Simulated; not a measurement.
# Ca2GePd3: one candidate structure, part 2 of 2

Aim: relax Ca2GePd3 from this start, ZrCo3B2 type (P6/mmm, No. 191), and see where it ends.

DFT PBE, scalar-relativistic, plane waves, PAW. Earlier steps stand in the parts before.

## (4) Coarse relaxation

Contents of input.yaml:

```yaml
crystal:
  lattice:
    - [5.6386959316, 0.0, 0.0]
    - [-2.8193479658, 4.883253921, 0.0]
    - [0.0, 0.0, 4.756496768]
  atoms:
    - { symbol: Ca, position: [0.3333333333, 0.6666666667, 0.0] }
    - { symbol: Ca, position: [0.6666666667, 0.3333333333, 0.0] }
    - { symbol: Ge, position: [0.0, 0.0, 0.0] }
    - { symbol: Pd, position: [0.5, 0.0, 0.5] }
    - { symbol: Pd, position: [0.5, 0.5, 0.5] }
    - { symbol: Pd, position: [0.0, 0.5, 0.5] }
basis:
  ecutwfc: 420
kpoints:
  mp_grid: { grid: [6, 6, 4] }
hamiltonian:
  xc: pbe
scf:
  occupations: { method: gaussian, width: 0.1 }
  lower_state_search: "off"
output:
  forces: true
  stress: true
  eigenvalues: true
relax:
  adjacent_minimum: "off"
  f_tol: 0.04
  max_steps: 70
  cell: { stress_tol: 0.4 }
```

The run is started by

```console
dft run input.yaml --threads 1 --pin off --max-ram 2560MiB --backend cpu --events-out ev --progress --plain --runs-dir out
```

Log, cut to the lines that bear on the results:

```text
Warning: RAYON_NUM_THREADS=1 ignored (pool sized by the plan → 1); use --threads N
[...]
Pseudopotentials: kind: paw
Pseudopotential: Ca, paw, valence charge 10, recommended cutoff 420 eV (normal), Ca.paw
Pseudopotential: Ge, paw, valence charge 14, recommended cutoff 420 eV (normal), Ge.paw
Pseudopotential: Pd, paw, valence charge 18, recommended cutoff 420 eV (normal), Pd.paw
Functional definition: PBE
[...]
Crystal: 6 atoms, lattice volume = 130.971 Å³
Basis set: ecut = 420 eV, 2595 PW (Γ), exchange–correlation on 80×80×64 points (8 copies of the dense FFT grid, shifted against one another)
Bands: 53, of which v1, the nominal top of the filled ones, is band 44 counted from 1 (43 counted from 0)
Symmetry: 24 space group operations
Space group: P6/mmm (ITA 191), of the structure as read, at distance tolerance 5.1e-5 Å
k-points: 21 of 144
[...]
--- Stress (GPa, compression-positive) ---
       -0.112870      -0.000000       0.000000
       -0.000000      -0.112870       0.000000
        0.000000       0.000000      -0.231732
  P = ⅓ Tr σ = -0.1525 GPa (-1.525 kbar)
--- Band table (eV; the first three rows and the last of 21) ---
[...]
--- Relaxed structure (2 steps of the walk, 2 accepted, 1 SCFs on fresh bases) ---
  F+E_penalty+E_count = -28848.15395427 eV   max|allowed force component| = 3.662e-17 eV/Å   (the final SCF, on the basis selected at the relaxed cell)
  cell:  # Å, volume = 132.3519 Å³
    - [5.665685095975007, 0.0, 0.0]
    - [-2.8328425479875037, 4.906627222957231, 0.0]
    - [0.0, 0.0, 4.760963058790662]
  atoms:
    - { symbol: Ca, position: [0.3333333333333333, 0.6666666666666667, 0.0] }
    - { symbol: Ca, position: [0.6666666666666666, 0.3333333333333333, 0.0] }
    - { symbol: Ge, position: [-4.919749983240973e-36, 5.340762891345265e-36, 0.0] }
    - { symbol: Pd, position: [0.49999999999999994, 1.1092353697409395e-35, 0.5] }
    - { symbol: Pd, position: [0.5, 0.5, 0.5] }
    - { symbol: Pd, position: [2.7755575615628914e-17, 0.5, 0.5] }
```

Wall time 20 s (1 thread of Intel Xeon Platinum 8488C (Sapphire Rapids), shared host); peak memory 0.5 GiB.

Step by step:

| step | E - E(step 1) (eV/cell) | largest force component (eV/Å) | pressure (GPa) | volume (Å³) |
| --- | --- | --- | --- | --- |
| 1 | 0.0000 | 0.0000 | 0.46 | 130.97 |
| 2 | -0.0015 | 0.0000 | -0.15 | 132.35 |
| 3 | -0.0017 | 0.0000 | -0.15 | 132.35 |

Step 1 is the start. Step 3 repeats the geometry before it on a plane-wave basis chosen anew for that cell, so its energy need not be comparable with the rows above.

|  | before | after | change |
| --- | --- | --- | --- |
| a (Å) | 5.639 | 5.666 | +0.5 % |
| b (Å) | 5.639 | 5.666 | +0.5 % |
| c (Å) | 4.756 | 4.761 | +0.1 % |
| volume (Å³/atom) | 21.83 | 22.06 | +1.1 % |
| shortest distance (Å) | 2.819 | 2.833 | +0.5 % |
| space group (0.01 Å) | P6/mmm | P6/mmm | same |

Forces and stress were held to the start's 24 operations: a distortion of lower symmetry was not tested.

## (5) Relaxing cell and atoms

Contents of input.yaml:

```yaml
crystal:
  lattice:
    - [5.665685096, 0.0, 0.0]
    - [-2.832842548, 4.906627223, 0.0]
    - [0.0, 0.0, 4.7609630588]
  atoms:
    - { symbol: Ca, position: [0.3333333333, 0.6666666667, 0.0] }
    - { symbol: Ca, position: [0.6666666667, 0.3333333333, 0.0] }
    - { symbol: Ge, position: [0.0, 0.0, 0.0] }
    - { symbol: Pd, position: [0.5, 0.0, 0.5] }
    - { symbol: Pd, position: [0.5, 0.5, 0.5] }
    - { symbol: Pd, position: [0.0, 0.5, 0.5] }
basis:
  ecutwfc: 420
kpoints:
  mp_grid: { grid: [12, 12, 8] }
hamiltonian:
  xc: pbe
scf:
  occupations: { method: gaussian, width: 0.1 }
output:
  forces: true
  stress: true
  eigenvalues: true
relax:
  adjacent_minimum: "off"
  f_tol: 0.01
  max_steps: 80
  cell: { stress_tol: 0.05 }
```

The run is started by

```console
dft run input.yaml --threads 1 --pin off --max-ram 2560MiB --backend cpu --events-out ev --progress --plain --runs-dir out
```

Log, cut to the lines that bear on the results:

```text
Warning: RAYON_NUM_THREADS=1 ignored (pool sized by the plan → 1); use --threads N
[...]
Pseudopotentials: kind: paw
Pseudopotential: Ca, paw, valence charge 10, recommended cutoff 420 eV (normal), Ca.paw
Pseudopotential: Ge, paw, valence charge 14, recommended cutoff 420 eV (normal), Ge.paw
Pseudopotential: Pd, paw, valence charge 18, recommended cutoff 420 eV (normal), Pd.paw
Functional definition: PBE
[...]
Crystal: 6 atoms, lattice volume = 132.352 Å³
Basis set: ecut = 420 eV, 2607 PW (Γ), exchange–correlation on 80×80×64 points (8 copies of the dense FFT grid, shifted against one another)
Bands: 53, of which v1, the nominal top of the filled ones, is band 44 counted from 1 (43 counted from 0)
Symmetry: 24 space group operations
Space group: P6/mmm (ITA 191), of the structure as read, at distance tolerance 5.1e-5 Å
k-points: 95 of 1152
[...]
        0.000000       0.000662       0.000000
        0.000000       0.000000       0.032440
  P = ⅓ Tr σ = 0.0113 GPa (0.113 kbar)
--- Band table (eV; the first three rows and the last of 95) ---
[...]
--- Relaxed structure (3 steps of the walk, 3 accepted, 1 SCFs on fresh bases) ---
  F+E_penalty+E_count = -28848.14500847 eV   max|allowed force component| = 2.043e-17 eV/Å   (the final SCF, on the basis selected at the relaxed cell)
  cell:  # Å, volume = 131.9644 Å³
    - [5.65600305895966, 0.0, 0.0]
    - [-2.82800152947983, 4.898242332941559, 0.0]
    - [0.0, 0.0, 4.763286771725761]
  atoms:
    - { symbol: Ca, position: [0.3333333333333333, 0.6666666666666667, 0.0] }
    - { symbol: Ca, position: [0.6666666666666666, 0.3333333333333333, 0.0] }
    - { symbol: Ge, position: [7.188481977628224e-36, 5.9967730110112416e-36, 0.0] }
    - { symbol: Pd, position: [0.49999999999999994, -5.4516118281920356e-37, 0.49999999999999994] }
    - { symbol: Pd, position: [0.49999999999999994, 0.49999999999999994, 0.49999999999999994] }
    - { symbol: Pd, position: [0.0, 0.49999999999999994, 0.49999999999999994] }
```

It took 2.2 min on 1 thread of Intel Xeon Platinum 8488C (Sapphire Rapids), shared host; peak memory 0.75 GiB.

Relaxation path:

| step | E - E(step 1) (eV/cell) | largest force component (eV/Å) | pressure (GPa) | volume (Å³) |
| --- | --- | --- | --- | --- |
| 1 | 0.0000 | 0.0000 | -0.15 | 132.35 |
| 2 | -0.0003 | 0.0000 | 0.05 | 131.89 |
| 3 | -0.0003 | 0.0000 | 0.01 | 131.96 |
| 4 | -0.0003 | 0.0000 | 0.01 | 131.96 |

Step 1 is the start. Step 4 repeats the geometry before it on a plane-wave basis chosen anew for that cell, so its energy need not be comparable with the rows above.

|  | before | after | change |
| --- | --- | --- | --- |
| a (Å) | 5.666 | 5.656 | -0.2 % |
| b (Å) | 5.666 | 5.656 | -0.2 % |
| c (Å) | 4.761 | 4.763 | 0.0 % |
| volume (Å³/atom) | 22.06 | 21.99 | -0.3 % |
| shortest distance (Å) | 2.833 | 2.828 | -0.2 % |
| space group (0.01 Å) | P6/mmm | P6/mmm | same |

Forces and stress were held to the start's 24 operations: a distortion of lower symmetry was not tested.

## (6) Results

What follows sums up all 2 parts. Changes of volume or cell count from the first structure of part 1.

Formation energies count from the elements, computed with the same settings in runs not shown here.

| quantity | value |
| --- | --- |
| cell | a = 5.656 Å, b = 5.656 Å, c = 4.763 Å, α = 90.00°, β = 90.00°, γ = 120.00° |
| space group | P6/mmm (No. 191) |
| volume | 21.99 Å³/atom |
| gap on the mesh | none (metal) |
| formation energy from the elements | -0.146 eV/atom |

**Reading.** The space group stayed P6/mmm, and from the first guess the volume went from 18.61 to 21.99 Å³/atom. With -0.15 eV/atom it lies under the elements, which doesn't yet make it stable against other compounds of them.
